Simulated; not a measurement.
# PrGa2Sb3: what a guessed cell relaxes into

Where does this trial cell of PrGa2Sb3 go when cell and atoms are let free?

Computed with an electronic-structure code (DFT PBE, scalar-relativistic, plane waves, PAW; 4f electrons in the core of a trivalent norm-conserving potential, unless a step's input says otherwise).

**1. The system as given**

Symmetry: P-4m2, No. 115, tetragonal system. The conventional cell has a = 4.126 Å, b = 4.126 Å, c = 9.107 Å, α = 90.00°, β = 90.00°, γ = 90.00°. Pr (site symmetry -4m2) is surrounded by 4 Sb at 2.92 Å and 4 Ga at 3.16 Å. Around Ga (site symmetry 2mm) lie 7 Sb at 3.12 to 3.21 Å and 2 Pr at 3.16 Å. Sb (site symmetry -4m2) is surrounded by 4 Pr at 2.92 Å and 4 Ga at 3.16 Å. Sb (site symmetry 2mm) has 5 Ga at 3.12 to 3.21 Å as nearest neighbours.

Structure file:

```cif
data_structure
_symmetry_space_group_name_H-M 'P 1'
_symmetry_Int_Tables_number 1
_cell_length_a 4.1261
_cell_length_b 4.1261
_cell_length_c 9.1070
_cell_angle_alpha 90.000
_cell_angle_beta 90.000
_cell_angle_gamma 90.000
_cell_volume 155.04
loop_
_atom_site_label
_atom_site_type_symbol
_atom_site_fract_x
_atom_site_fract_y
_atom_site_fract_z
_atom_site_occupancy
Pr1 Pr 0.00000 0.00000 0.00000 1
Ga1 Ga 0.00000 0.50000 0.73650 1
Ga2 Ga 0.50000 0.00000 0.26350 1
Sb1 Sb 0.50000 0.50000 0.00000 1
Sb2 Sb 0.00000 0.50000 0.38350 1
Sb3 Sb 0.50000 0.00000 0.61650 1
```

Recipe of the guess: species swapped into a database cell of Zr2CuSb3 (P-4m2, No. 115), with Ga on the Zr sites and Pr on the Cu sites. Its size is a rough estimate.

**2. The guess as it stands, on a coarse mesh**

input.yaml

```yaml
crystal:
  lattice:
    - [4.12610003, 0.0, 0.0]
    - [0.0, 4.12610003, 0.0]
    - [0.0, 0.0, 9.10696993]
  atoms:
    - { symbol: Pr, position: [0.0, 0.0, 0.0] }
    - { symbol: Ga, position: [0.0, 0.5, 0.73650002] }
    - { symbol: Ga, position: [0.5, 0.0, 0.26349998] }
    - { symbol: Sb, position: [0.5, 0.5, 0.0] }
    - { symbol: Sb, position: [0.0, 0.5, 0.38350001] }
    - { symbol: Sb, position: [0.5, 0.0, 0.61649999] }
basis:
  ecutwfc: 660
kpoints:
  mp_grid: { grid: [4, 4, 2] }
hamiltonian:
  xc: pbe
  pseudopotentials:
    kind: paw
    paw: { Pr: "pseudopotentials/pbe/nc/lanthanide_3plus/Pr.nc.paw" }
scf:
  occupations: { method: gaussian, width: 0.1 }
  lower_state_search: "off"
output:
  forces: true
  stress: true
  eigenvalues: true
```

Run with:

```sh
$ dft run input.yaml --threads 1 --pin off --max-ram 2560MiB --backend cpu --events-out ev --progress --plain --runs-dir out
```

Output, cut to the lines that bear on the results:

```text
Warning: RAYON_NUM_THREADS=1 ignored (pool sized by the plan → 1); use --threads N
Pr: read from a norm-conserving record beside PAW files; such a site has no one-centre terms, and under a hybrid no exact exchange with its core (scaled_semilocal), whatever hamiltonian.pseudopotentials.frozen_core_exchange says
[...]
Pseudopotentials: kind: paw
Pseudopotential: Pr, nc, valence charge 11, recommended cutoff 653.07327 eV (normal), <dir>
Pseudopotential: Ga, paw, valence charge 13, recommended cutoff 420 eV (normal), Ga.paw
Pseudopotential: Sb, paw, valence charge 15, recommended cutoff 420 eV (normal), Sb.paw
Functional definition: PBE
[...]
Crystal: 6 atoms, lattice volume = 155.043 Å³
[...]
SCF converged after 10 iterations
Free energy (F): -28022.531488 eV
[...]
E sigma→0 (E₀):  -28022.524454 eV
Entropy (-TS):   -0.014067 eV (-2.345 meV/atom)
Fermi energy:    10.750637 eV
[...]
--- Forces (eV/Å), atoms counted from 1 ---
  atom   1  Pr    -0.00000000     0.00000000     0.00000000
  atom   2  Ga     0.00000000     0.00000000    -0.92449179
  atom   3  Ga     0.00000000     0.00000000     0.92449179
  atom   4  Sb    -0.00000000     0.00000000     0.00000000
  atom   5  Sb    -0.00000000     0.00000000    -0.42211118
  atom   6  Sb    -0.00000000     0.00000000     0.42211118
[...]
--- Stress (GPa, compression-positive) ---
        6.463380       0.000000       0.000000
        0.000000       6.463380       0.000000
        0.000000       0.000000      -2.505434
  P = ⅓ Tr σ = 3.4738 GPa (34.738 kbar)
--- Band table (eV; the first three rows and the last of 12) ---
[...]
```

It took 17 s on 1 thread of Arm Neoverse V1, shared host; peak memory 0.47 GiB.

From the probe: pressure 3.5 GPa, largest force 0.92 eV/Å, gap on this mesh none (metal). A cheap, loose relaxation comes first.

(Continued in part 2 of 3.)
